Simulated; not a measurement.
# FH3OZn: search for a transition state

Is there a first-order saddle for this four-centre ligand exchange, which should form Zn1–F5, H2–H4 and break Zn1–H2, H4–F5, and which two structures does it connect?

Method: PBE0-D4, def2-SVP first, then def2-TZVP; program: unnamed code, Gaussian basis.

152 further runs of the same task are left out: 152 set aside as unsound or not needed.

### Step 1. The starting structure

The guess: 6 atoms, charge 0, spin multiplicity 1.

Atoms are counted from 1 here; the program's logs count them from 0.

Bond lengths: Zn1–H2 1.604 Å, Zn1–O3 1.714 Å, Zn1–H4 1.802 Å, Zn1–F5 1.909 Å, O3–H6 0.955 Å. Angles: H2–Zn1–O3 158.6°, H2–Zn1–H4 38.9°, H2–Zn1–F5 79.8°, O3–Zn1–H4 157.3°, O3–Zn1–F5 118.5°, H4–Zn1–F5 40.9°, Zn1–O3–H6 121.8°.

Geometry (Å):

```xyz
6

Zn   -0.12390   -0.09200    0.11490
H    -0.30950    1.15060    1.11150
O     0.26660   -1.67940   -0.40120
H    -0.07160    1.70950    0.13490
F     0.16850    1.35690   -1.09370
H     0.06990   -2.44560    0.13360
```

Distances that are to change: Zn1–F5 1.91 Å, H2–H4 1.15 Å, Zn1–H2 1.60 Å, H4–F5 1.30 Å.

### Step 2. Constrained relaxation of the guess

The input, hold/in.yaml:

```yaml
crystal:
  periodic: [false, false, false]
  atoms:
    - {symbol: Zn, position_ang: [-0.123900, -0.092000, 0.114900]}
    - {symbol: H, position_ang: [-0.309500, 1.150600, 1.111500]}
    - {symbol: O, position_ang: [0.266600, -1.679400, -0.401200]}
    - {symbol: H, position_ang: [-0.071600, 1.709500, 0.134900]}
    - {symbol: F, position_ang: [0.168500, 1.356900, -1.093700]}
    - {symbol: H, position_ang: [0.069900, -2.445600, 0.133600]}
basis:
  gaussian: {orbitals: def2-SVP}
hamiltonian: {xc: pbe0, dispersion: d4}
relax: {f_tol: 0.04, max_steps: 150, escape_saddle: false, constraints: [{distance: [0, 4]}, {distance: [1, 3]}, {distance: [0, 1]}, {distance: [3, 4]}]}
```

On the command line:

```bash
$ dft run in.yaml --threads 4 --pin off --events-out ev --progress --plain --max-ram 9574MiB
```

Further steps of the session: Force constants to start from; Saddle search in the small basis; Saddle search in triple zeta; Checking the order of the point; Relaxing after a step of 0.30 Å one way along the mode; Relaxing after a step of 0.30 Å the other way along the mode.

Before running it: what results should come out? Wanted: imaginary mode; barrier from the start side; barrier from the end side; energy of the step; pairs that change; zero-point energy at the saddle.

The runs gave:

| quantity | value |
| --- | --- |
| imaginary mode | 973i cm⁻¹ |
| barrier from the start side | 0.673 eV |
| barrier from the end side | 0.931 eV |
| energy of the step | -0.258 eV |
| pairs that change | Zn1–F5 formed, H2–H4 formed, Zn1–H2 broken, H4–F5 broken |
| zero-point energy at the saddle | 0.756 eV |

What this shows: The point has a single imaginary mode (973i cm⁻¹), as a transition state must. It joins the planned start and end. At PBE0-D4/def2-TZVP the electronic barrier is 0.673 eV, about 26 kT at 298 K, and the step runs 0.258 eV downhill. A step off the saddle overshot and began above it in energy, so the link to its end is likely but not proven.

Time and hardware: 160 of the runs behind this (inputs of 2 to 6 atoms) took 0.1 to 36 s of wall time each (median 1.3 s), on 4 threads of Arm Neoverse V1. For example: PBE0-D4/def2-SVP (5 runs, 6 atoms), 0.65 to 20 s each; PBE0-D4/def2-TZVPP (7 runs, 2 to 6 atoms), 0.1 to 1.5 s each; PBE0-D4/def2-TZVP relaxation (4 runs, 2 to 4 atoms), 0.15 to 5.5 s each; PBE0-D4/def2-TZVP vibrational analysis (7 runs, 2 to 6 atoms), 0.2 to 36 s each; PBE0-D4/def2-TZVP (2 runs, 6 atoms), 16 to 30 s each. This isn't a like-for-like benchmark. The hosts were shared with other jobs. The program was a development build.
